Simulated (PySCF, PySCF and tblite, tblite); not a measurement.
# CH8S2Si2: conformers and averaged spectra, part 3 of 4

PySCF and tblite. Atoms count from 0.

## (7) Shieldings, conformer 3: CAM-B3LYP/pcSseg-1 in methanol

What the job is given:

```
{"job": {"xc": "CAM-B3LYP", "basis": "pcSseg-1", "solvent": "methanol", "kind": "nmr", "pop": false}, "charge": 0, "multiplicity": 1}
C     -2.425575     0.000095     0.439736
S     -1.697429     1.460136    -0.366311
Si     0.346984     1.279779     0.278279
Si     1.270408    -0.640726    -0.613632
S      3.284773    -0.668730     0.157242
H     -1.982985    -0.905483     0.035175
H     -2.267298     0.058348     1.512214
H     -3.488172     0.021129     0.222640
H      0.310083     1.294398     1.743896
H      0.916926     2.530388    -0.204172
H      0.683735    -1.920194    -0.196861
H      1.391898    -0.707088    -2.071070
H      3.652265    -1.801565    -0.416950
```

The program printed:

```text
coarse grid: 12544 points
cycle   1  E = -1418.2127602837  dE =  1.702e-01  |g| = 3.210e-01  |ddm| = 3.209e+00
cycle   2  E = -1418.2345647854  dE = -2.180e-02  |g| = 2.400e-01  |ddm| = 7.311e-01
cycle   3  E = -1418.2489595008  dE = -1.439e-02  |g| = 2.574e-02  |ddm| = 3.160e-01
cycle   4  E = -1418.2491213249  dE = -1.618e-04  |g| = 6.197e-03  |ddm| = 3.660e-02
cycle   5  E = -1418.2491360356  dE = -1.471e-05  |g| = 2.039e-03  |ddm| = 1.291e-02
cycle   6  E = -1418.2491371035  dE = -1.068e-06  |g| = 5.739e-04  |ddm| = 2.948e-03
final grid: 101528 points
cycle   7  E = -1418.2784898905  dE = -8.894e-06  |g| = 2.720e-03  |ddm| = 7.871e-03
cycle   8  E = -1418.2784901594  dE = -2.689e-07  |g| = 2.469e-03  |ddm| = 3.585e-03
cycle   9  E = -1418.2784916076  dE = -1.448e-06  |g| = 1.868e-04  |ddm| = 1.664e-03
cycle  10  E = -1418.2784916154  dE = -7.807e-09  |g| = 4.649e-05  |ddm| = 2.462e-04
cycle  11  E = -1418.2784916162  dE = -7.872e-10  |g| = 9.404e-06  |ddm| = 9.263e-05
converged SCF energy = -1418.2784916162

GIAO shielding tensors (ppm)
atom      isotropic    diamagn.    paramagn.     s11        s22        s33       span
  0 C      170.430     250.725     -80.295    159.048    163.176    189.066     30.018
  1 S      734.632    1058.789    -324.157    628.795    655.987    919.115    290.320
  2 Si     388.660     879.325    -490.665    339.929    381.276    444.776    104.847
  3 Si     406.348     879.116    -472.768    364.904    405.639    448.501     83.597
  4 S      802.556    1057.200    -254.644    685.421    733.460    988.787    303.365
  5 H       29.643      31.909      -2.266     23.570     28.794     36.564     12.993
  6 H       29.670      30.437      -0.767     24.670     27.285     37.054     12.384
  7 H       29.534      28.651       0.882     23.533     26.691     38.376     14.843
  8 H       27.047      29.548      -2.501     22.349     26.629     32.163      9.814
  9 H       27.099      28.827      -1.728     22.840     26.081     32.378      9.538
 10 H       26.827      30.190      -3.362     22.198     26.493     31.792      9.594
 11 H       27.124      29.468      -2.345     22.652     26.360     32.359      9.706
 12 H       31.136      28.537       2.599     22.146     26.856     44.407     22.262
```

It took 25 s on 1 thread of Intel Xeon Platinum 8259CL at 2.50GHz, shared host.

This run: HOMO -8.14 eV, LUMO 0.31 eV; dipole 2.70 D.

## (8) Shieldings, conformer 4: CAM-B3LYP/pcSseg-1 in methanol

What the job is given:

```
{"job": {"xc": "CAM-B3LYP", "basis": "pcSseg-1", "solvent": "methanol", "kind": "nmr", "pop": false}, "charge": 0, "multiplicity": 1}
C      2.403133     0.180652    -0.141877
S      1.235727     0.953490    -1.304033
Si    -0.422735    -0.403621    -1.140614
Si    -1.223992    -0.382248     1.033778
S     -2.940927    -1.679893     1.173191
H      3.321137     0.756307    -0.193367
H      1.999869     0.215862     0.866044
H      2.594090    -0.845035    -0.442012
H      0.068516    -1.709525    -1.590887
H     -1.335784     0.125657    -2.147929
H     -0.351854    -0.984761     2.039881
H     -1.654175     0.921945     1.542122
H     -3.697393    -1.050208     0.287976
```

The program printed:

```text
coarse grid: 12544 points
cycle   1  E = -1418.2141308224  dE =  1.657e-01  |g| = 3.213e-01  |ddm| = 3.208e+00
cycle   2  E = -1418.2352899228  dE = -2.116e-02  |g| = 2.439e-01  |ddm| = 7.297e-01
cycle   3  E = -1418.2504385540  dE = -1.515e-02  |g| = 2.527e-02  |ddm| = 3.179e-01
cycle   4  E = -1418.2505996138  dE = -1.611e-04  |g| = 6.045e-03  |ddm| = 3.731e-02
cycle   5  E = -1418.2506143933  dE = -1.478e-05  |g| = 1.743e-03  |ddm| = 1.275e-02
cycle   6  E = -1418.2506152268  dE = -8.335e-07  |g| = 6.424e-04  |ddm| = 2.735e-03
final grid: 101528 points
cycle   7  E = -1418.2802027621  dE = -9.005e-06  |g| = 2.789e-03  |ddm| = 8.182e-03
cycle   8  E = -1418.2802030258  dE = -2.637e-07  |g| = 2.546e-03  |ddm| = 3.688e-03
cycle   9  E = -1418.2802045742  dE = -1.548e-06  |g| = 1.854e-04  |ddm| = 1.715e-03
cycle  10  E = -1418.2802045818  dE = -7.524e-09  |g| = 4.371e-05  |ddm| = 2.502e-04
cycle  11  E = -1418.2802045824  dE = -6.719e-10  |g| = 9.354e-06  |ddm| = 9.101e-05
converged SCF energy = -1418.2802045824

GIAO shielding tensors (ppm)
atom      isotropic    diamagn.    paramagn.     s11        s22        s33       span
  0 C      170.725     250.955     -80.230    159.942    163.351    188.882     28.940
  1 S      728.225    1059.449    -331.224    624.776    654.566    905.334    280.558
  2 Si     390.410     879.999    -489.589    345.364    380.539    445.327     99.963
  3 Si     403.180     879.219    -476.039    355.391    411.023    443.126     87.736
  4 S      798.434    1056.949    -258.515    710.006    723.478    961.818    251.813
  5 H       29.555      28.889       0.666     23.531     26.722     38.412     14.881
  6 H       29.681      31.870      -2.189     23.598     28.860     36.585     12.986
  7 H       29.698      30.349      -0.651     24.725     27.352     37.017     12.292
  8 H       27.136      29.797      -2.662     22.626     26.515     32.267      9.641
  9 H       27.266      29.740      -2.474     23.156     26.206     32.436      9.281
 10 H       27.038      29.495      -2.458     22.602     26.973     31.538      8.936
 11 H       27.031      29.541      -2.510     22.127     26.661     32.306     10.178
 12 H       31.449      29.879       1.570     22.855     27.928     43.564     20.709
```

It took 26 s on 1 thread of Intel Xeon Platinum 8259CL at 2.50GHz, shared host.

Key values: HOMO -8.03 eV, LUMO 0.39 eV; dipole 0.84 D.

## (9) Shieldings, conformer 5: CAM-B3LYP/pcSseg-1 in methanol

What the job is given:

```
{"job": {"xc": "CAM-B3LYP", "basis": "pcSseg-1", "solvent": "methanol", "kind": "nmr", "pop": false}, "charge": 0, "multiplicity": 1}
C      2.323270    -0.515665    -0.275409
S      1.413984    -1.374862     1.046243
Si    -0.298629    -0.090966     1.244544
Si    -1.533852    -0.105993    -0.716786
S     -3.191325     1.260198    -0.514341
H      1.750829    -0.544991    -1.197611
H      2.519723     0.509644     0.022345
H      3.259998    -1.047184    -0.404963
H      0.230095     1.235632     1.591079
H     -0.954141    -0.653635     2.416870
H     -0.819804     0.327534    -1.924391
H     -2.223698    -1.350280    -1.033857
H     -2.480840     2.351055    -0.271451
```

The program printed:

```text
coarse grid: 12544 points
cycle   1  E = -1418.2141763168  dE =  1.628e-01  |g| = 3.218e-01  |ddm| = 3.205e+00
cycle   2  E = -1418.2353821868  dE = -2.121e-02  |g| = 2.444e-01  |ddm| = 7.292e-01
cycle   3  E = -1418.2505975316  dE = -1.522e-02  |g| = 2.527e-02  |ddm| = 3.178e-01
cycle   4  E = -1418.2507585176  dE = -1.610e-04  |g| = 6.075e-03  |ddm| = 3.743e-02
cycle   5  E = -1418.2507734240  dE = -1.491e-05  |g| = 1.739e-03  |ddm| = 1.289e-02
cycle   6  E = -1418.2507742586  dE = -8.346e-07  |g| = 6.178e-04  |ddm| = 2.790e-03
final grid: 101528 points
cycle   7  E = -1418.2801601798  dE = -9.301e-06  |g| = 2.804e-03  |ddm| = 8.759e-03
cycle   8  E = -1418.2801604346  dE = -2.548e-07  |g| = 2.561e-03  |ddm| = 3.607e-03
cycle   9  E = -1418.2801620032  dE = -1.569e-06  |g| = 1.836e-04  |ddm| = 1.727e-03
cycle  10  E = -1418.2801620106  dE = -7.387e-09  |g| = 4.295e-05  |ddm| = 2.492e-04
cycle  11  E = -1418.2801620113  dE = -6.739e-10  |g| = 8.991e-06  |ddm| = 8.956e-05
converged SCF energy = -1418.2801620113

GIAO shielding tensors (ppm)
atom      isotropic    diamagn.    paramagn.     s11        s22        s33       span
  0 C      170.705     250.842     -80.137    159.068    163.950    189.098     30.030
  1 S      726.681    1058.986    -332.305    622.056    654.815    903.171    281.115
  2 Si     390.327     879.793    -489.466    344.014    382.883    444.083    100.070
  3 Si     406.474     879.280    -472.806    367.555    401.909    449.958     82.404
  4 S      803.258    1057.214    -253.956    702.840    721.329    985.607    282.767
  5 H       29.603      31.919      -2.316     23.552     28.752     36.507     12.955
  6 H       29.712      30.903      -1.191     24.758     27.416     36.962     12.204
  7 H       29.576      28.779       0.797     23.579     26.754     38.395     14.816
  8 H       27.155      30.250      -3.096     22.585     26.784     32.095      9.511
  9 H       27.225      29.184      -1.958     23.204     26.045     32.427      9.224
 10 H       26.771      29.975      -3.205     21.521     26.865     31.927     10.406
 11 H       27.319      28.912      -1.593     23.377     26.420     32.161      8.784
 12 H       31.545      30.941       0.604     22.835     28.114     43.686     20.850
```

It took 27 s on 1 thread of Intel Xeon Platinum 8259CL at 2.50GHz, shared host.

This run: HOMO -8.00 eV, LUMO 0.43 eV; dipole 2.79 D.

## (10) Shieldings, conformer 6: CAM-B3LYP/pcSseg-1 in methanol

What the job is given:

```
{"job": {"xc": "CAM-B3LYP", "basis": "pcSseg-1", "solvent": "methanol", "kind": "nmr", "pop": false}, "charge": 0, "multiplicity": 1}
C     -2.673484     0.306083    -0.364251
S     -1.220123     0.010100     0.681939
Si     0.311862    -0.137210    -0.824951
Si     2.285525    -0.623438     0.268284
S      2.757809     0.899969     1.713834
H     -2.537948     1.226017    -0.924481
H     -2.812219    -0.533825    -1.037884
H     -3.526538     0.396504     0.299886
H      0.247219     1.124220    -1.568131
H     -0.120362    -1.191665    -1.744158
H      2.307780    -1.899924     0.981722
H      3.428182    -0.560594    -0.632682
H      1.547909     0.984250     2.246465
```

The program printed:

```text
coarse grid: 12544 points
cycle   1  E = -1418.2152793049  dE =  1.740e-01  |g| = 3.182e-01  |ddm| = 3.201e+00
cycle   2  E = -1418.2364484390  dE = -2.117e-02  |g| = 2.395e-01  |ddm| = 7.185e-01
cycle   3  E = -1418.2509254754  dE = -1.448e-02  |g| = 2.616e-02  |ddm| = 3.133e-01
cycle   4  E = -1418.2510929862  dE = -1.675e-04  |g| = 6.361e-03  |ddm| = 3.660e-02
cycle   5  E = -1418.2511080646  dE = -1.508e-05  |g| = 2.610e-03  |ddm| = 1.238e-02
cycle   6  E = -1418.2511098292  dE = -1.765e-06  |g| = 5.767e-04  |ddm| = 2.718e-03
final grid: 101528 points
cycle   7  E = -1418.2804466040  dE = -9.625e-06  |g| = 2.000e-03  |ddm| = 8.501e-03
cycle   8  E = -1418.2804469192  dE = -3.152e-07  |g| = 1.551e-03  |ddm| = 2.877e-03
cycle   9  E = -1418.2804474579  dE = -5.387e-07  |g| = 2.023e-04  |ddm| = 1.150e-03
cycle  10  E = -1418.2804474680  dE = -1.013e-08  |g| = 5.095e-05  |ddm| = 2.500e-04
cycle  11  E = -1418.2804474689  dE = -9.120e-10  |g| = 9.179e-06  |ddm| = 9.788e-05
converged SCF energy = -1418.2804474689

GIAO shielding tensors (ppm)
atom      isotropic    diamagn.    paramagn.     s11        s22        s33       span
  0 C      169.183     249.762     -80.579    156.685    160.636    190.229     33.544
  1 S      740.338    1061.176    -320.838    629.823    658.491    932.700    302.878
  2 Si     384.478     880.817    -496.339    349.736    356.309    447.389     97.654
  3 Si     400.154     878.918    -478.764    355.017    400.141    445.304     90.287
  4 S      799.566    1058.221    -258.655    720.569    734.570    943.559    222.990
  5 H       29.599      30.036      -0.437     23.893     27.576     37.328     13.435
  6 H       29.548      29.793      -0.245     23.802     27.477     37.366     13.565
  7 H       29.431      28.772       0.659     23.274     26.523     38.496     15.222
  8 H       27.217      30.412      -3.195     23.799     25.263     32.590      8.792
  9 H       27.353      30.257      -2.903     23.391     25.707     32.961      9.570
 10 H       26.974      28.843      -1.869     22.573     25.316     33.032     10.459
 11 H       27.243      28.299      -1.056     23.465     25.360     32.903      9.438
 12 H       31.281      32.710      -1.429     21.708     29.086     43.047     21.339
```

Run time: 26 s. Hardware: 1 thread of Intel Xeon Platinum 8259CL at 2.50GHz, shared host.

In short: HOMO -8.22 eV, LUMO 0.52 eV; dipole 3.53 D.

## (11) Shieldings, conformer 7: CAM-B3LYP/pcSseg-1 in methanol

What the job is given:

```
{"job": {"xc": "CAM-B3LYP", "basis": "pcSseg-1", "solvent": "methanol", "kind": "nmr", "pop": false}, "charge": 0, "multiplicity": 1}
C      1.885993    -0.681628    -0.623389
S      0.914981    -1.546893     0.652040
Si    -0.184527     0.110217     1.480536
Si    -1.604664     1.064919    -0.089818
S     -1.719908    -0.153771    -1.870618
H      2.493251    -1.433442    -1.115946
H      1.221526    -0.214813    -1.344738
H      2.524008     0.059973    -0.152673
H      0.808960     1.060871     1.980561
H     -0.859930    -0.530627     2.599027
H     -2.972923     1.216118     0.402218
H     -1.158690     2.348053    -0.625945
H     -1.352465    -1.298489    -1.308983
```

The program printed:

```text
coarse grid: 12544 points
cycle   1  E = -1418.2147466609  dE =  1.662e-01  |g| = 3.198e-01  |ddm| = 3.204e+00
cycle   2  E = -1418.2351895874  dE = -2.044e-02  |g| = 2.445e-01  |ddm| = 7.168e-01
cycle   3  E = -1418.2505835470  dE = -1.539e-02  |g| = 2.536e-02  |ddm| = 3.170e-01
cycle   4  E = -1418.2507461485  dE = -1.626e-04  |g| = 6.403e-03  |ddm| = 3.742e-02
cycle   5  E = -1418.2507616692  dE = -1.552e-05  |g| = 2.044e-03  |ddm| = 1.342e-02
cycle   6  E = -1418.2507628182  dE = -1.149e-06  |g| = 6.203e-04  |ddm| = 3.025e-03
final grid: 101528 points
cycle   7  E = -1418.2801887719  dE = -1.050e-05  |g| = 2.833e-03  |ddm| = 9.974e-03
cycle   8  E = -1418.2801891018  dE = -3.300e-07  |g| = 2.549e-03  |ddm| = 3.893e-03
cycle   9  E = -1418.2801906499  dE = -1.548e-06  |g| = 1.985e-04  |ddm| = 1.751e-03
cycle  10  E = -1418.2801906590  dE = -9.029e-09  |g| = 5.124e-05  |ddm| = 2.697e-04
cycle  11  E = -1418.2801906598  dE = -8.840e-10  |g| = 1.058e-05  |ddm| = 1.045e-04
converged SCF energy = -1418.2801906598

GIAO shielding tensors (ppm)
atom      isotropic    diamagn.    paramagn.     s11        s22        s33       span
  0 C      170.233     251.350     -81.117    160.042    160.948    189.711     29.669
  1 S      729.169    1059.566    -330.397    619.495    646.382    921.630    302.134
  2 Si     389.436     879.675    -490.239    326.390    389.633    452.285    125.895
  3 Si     403.853     879.087    -475.234    361.613    393.101    456.845     95.232
  4 S      821.595    1058.990    -237.395    742.281    755.127    967.376    225.096
  5 H       29.620      29.393       0.227     23.829     26.324     38.706     14.877
  6 H       29.582      32.432      -2.851     22.154     30.744     35.848     13.694
  7 H       29.727      30.655      -0.928     24.396     27.042     37.742     13.346
  8 H       27.222      29.442      -2.220     22.749     25.520     33.399     10.650
  9 H       27.299      29.091      -1.792     23.177     25.032     33.687     10.510
 10 H       27.254      28.327      -1.073     22.428     25.351     33.983     11.555
 11 H       27.236      29.180      -1.944     23.731     24.894     33.082      9.352
 12 H       30.701      32.363      -1.662     21.694     27.857     42.553     20.860
```

Run time: 26 s. Hardware: 1 thread of Intel Xeon Platinum 8259CL at 2.50GHz, shared host.

Key values: HOMO -8.21 eV, LUMO 0.19 eV; dipole 2.47 D.

## (12) Shieldings, conformer 8: CAM-B3LYP/pcSseg-1 in methanol

What the job is given:

```
{"job": {"xc": "CAM-B3LYP", "basis": "pcSseg-1", "solvent": "methanol", "kind": "nmr", "pop": false}, "charge": 0, "multiplicity": 1}
C     -2.070939    -0.146816    -0.346867
S     -1.459524     0.215808     1.330638
Si     0.383698     1.228113     0.862068
Si     1.930860    -0.179700    -0.148897
S      1.153372    -2.186157    -0.351446
H     -1.392299    -0.828705    -0.850825
H     -3.042553    -0.614488    -0.228820
H     -2.171489     0.778526    -0.905643
H      0.788800     1.702308     2.177150
H      0.020513     2.364386     0.014150
H      2.248696     0.146722    -1.535254
H      3.179377    -0.290758     0.605056
H      0.427099    -2.188754     0.758731
```

The program printed:

```text
coarse grid: 12544 points
cycle   1  E = -1418.2147445583  dE =  1.628e-01  |g| = 3.188e-01  |ddm| = 3.204e+00
cycle   2  E = -1418.2351935385  dE = -2.045e-02  |g| = 2.433e-01  |ddm| = 7.139e-01
cycle   3  E = -1418.2504172580  dE = -1.522e-02  |g| = 2.563e-02  |ddm| = 3.159e-01
cycle   4  E = -1418.2505820729  dE = -1.648e-04  |g| = 6.395e-03  |ddm| = 3.774e-02
cycle   5  E = -1418.2505976503  dE = -1.558e-05  |g| = 1.973e-03  |ddm| = 1.346e-02
cycle   6  E = -1418.2505987285  dE = -1.078e-06  |g| = 6.122e-04  |ddm| = 3.004e-03
final grid: 101528 points
cycle   7  E = -1418.2803061091  dE = -9.681e-06  |g| = 2.868e-03  |ddm| = 8.853e-03
cycle   8  E = -1418.2803064039  dE = -2.948e-07  |g| = 2.625e-03  |ddm| = 3.846e-03
cycle   9  E = -1418.2803080491  dE = -1.645e-06  |g| = 1.895e-04  |ddm| = 1.761e-03
cycle  10  E = -1418.2803080572  dE = -8.125e-09  |g| = 4.814e-05  |ddm| = 2.507e-04
cycle  11  E = -1418.2803080580  dE = -8.345e-10  |g| = 1.053e-05  |ddm| = 9.794e-05
converged SCF energy = -1418.2803080580

GIAO shielding tensors (ppm)
atom      isotropic    diamagn.    paramagn.     s11        s22        s33       span
  0 C      170.003     251.272     -81.269    159.747    161.071    189.191     29.444
  1 S      727.725    1059.436    -331.711    618.064    648.281    916.830    298.766
  2 Si     390.078     879.565    -489.487    329.491    388.508    452.237    122.746
  3 Si     402.246     879.035    -476.790    354.678    399.524    452.535     97.857
  4 S      814.063    1059.001    -244.939    733.011    745.035    964.143    231.131
  5 H       29.325      32.398      -3.073     21.579     30.424     35.973     14.394
  6 H       29.637      29.369       0.268     23.803     26.424     38.685     14.882
  7 H       29.797      30.830      -1.032     24.589     27.167     37.636     13.047
  8 H       27.297      29.012      -1.714     23.179     25.120     33.593     10.414
  9 H       27.231      29.497      -2.265     22.722     25.626     33.345     10.623
 10 H       27.273      29.096      -1.824     23.818     24.986     33.015      9.197
 11 H       27.194      28.300      -1.106     22.245     25.385     33.953     11.708
 12 H       30.816      32.190      -1.374     22.184     27.802     42.462     20.278
```

It took 25 s on 1 thread of Intel Xeon Platinum 8259CL at 2.50GHz, shared host.

This run: HOMO -8.16 eV, LUMO 0.16 eV; dipole 2.24 D.

## (13) Shieldings, conformer 9: CAM-B3LYP/pcSseg-1 in methanol

What the job is given:

```
{"job": {"xc": "CAM-B3LYP", "basis": "pcSseg-1", "solvent": "methanol", "kind": "nmr", "pop": false}, "charge": 0, "multiplicity": 1}
C     -2.277960     0.496463    -0.075340
S     -1.590241    -0.486644    -1.445759
Si     0.099718    -1.399580    -0.482250
Si     1.495970     0.101571     0.594621
S      2.568404     1.239710    -0.892624
H     -3.198986     0.937856    -0.441114
H     -2.488232    -0.148529     0.772337
H     -1.578692     1.279599     0.202000
H      0.686166    -2.145680    -1.584792
H     -0.444266    -2.324698     0.516725
H      0.864693     1.102225     1.462446
H      2.521181    -0.557578     1.402604
H      3.337857     1.905772    -0.046582
```

The program printed:

```text
coarse grid: 12544 points
cycle   1  E = -1418.2137376266  dE =  1.625e-01  |g| = 3.203e-01  |ddm| = 3.206e+00
cycle   2  E = -1418.2352683306  dE = -2.153e-02  |g| = 2.408e-01  |ddm| = 7.254e-01
cycle   3  E = -1418.2498580314  dE = -1.459e-02  |g| = 2.634e-02  |ddm| = 3.169e-01
cycle   4  E = -1418.2500261856  dE = -1.682e-04  |g| = 6.483e-03  |ddm| = 3.812e-02
cycle   5  E = -1418.2500416480  dE = -1.546e-05  |g| = 2.162e-03  |ddm| = 1.318e-02
cycle   6  E = -1418.2500428343  dE = -1.186e-06  |g| = 5.869e-04  |ddm| = 3.103e-03
final grid: 101528 points
cycle   7  E = -1418.2793964817  dE = -8.781e-06  |g| = 2.827e-03  |ddm| = 8.504e-03
cycle   8  E = -1418.2793967572  dE = -2.755e-07  |g| = 2.600e-03  |ddm| = 3.896e-03
cycle   9  E = -1418.2793983742  dE = -1.617e-06  |g| = 1.830e-04  |ddm| = 1.735e-03
cycle  10  E = -1418.2793983817  dE = -7.533e-09  |g| = 4.810e-05  |ddm| = 2.592e-04
cycle  11  E = -1418.2793983825  dE = -8.417e-10  |g| = 1.028e-05  |ddm| = 1.050e-04
converged SCF energy = -1418.2793983825

GIAO shielding tensors (ppm)
atom      isotropic    diamagn.    paramagn.     s11        s22        s33       span
  0 C      171.044     250.871     -79.827    160.629    163.526    188.978     28.349
  1 S      738.540    1058.757    -320.216    627.910    653.081    934.629    306.719
  2 Si     387.494     879.069    -491.574    324.228    389.369    448.886    124.659
  3 Si     405.904     879.184    -473.281    372.296    383.919    461.496     89.200
  4 S      799.493    1057.794    -258.301    684.475    721.373    992.632    308.157
  5 H       29.546      28.777       0.770     23.546     26.628     38.464     14.918
  6 H       29.713      30.530      -0.817     24.702     27.178     37.259     12.556
  7 H       29.466      31.949      -2.483     23.218     28.920     36.259     13.041
  8 H       27.157      28.699      -1.541     23.331     25.327     32.814      9.484
  9 H       27.056      29.202      -2.146     22.155     25.935     33.077     10.921
 10 H       26.757      30.208      -3.451     23.351     25.261     31.660      8.309
 11 H       27.205      29.021      -1.816     22.631     25.812     33.171     10.539
 12 H       31.098      28.795       2.303     22.282     26.634     44.377     22.095
```

Wall time 25 s (1 thread of Intel Xeon Platinum 8259CL at 2.50GHz, shared host).

In short: HOMO -8.17 eV, LUMO 0.65 eV; dipole 3.97 D.

(Continued in part 4 of 4.)
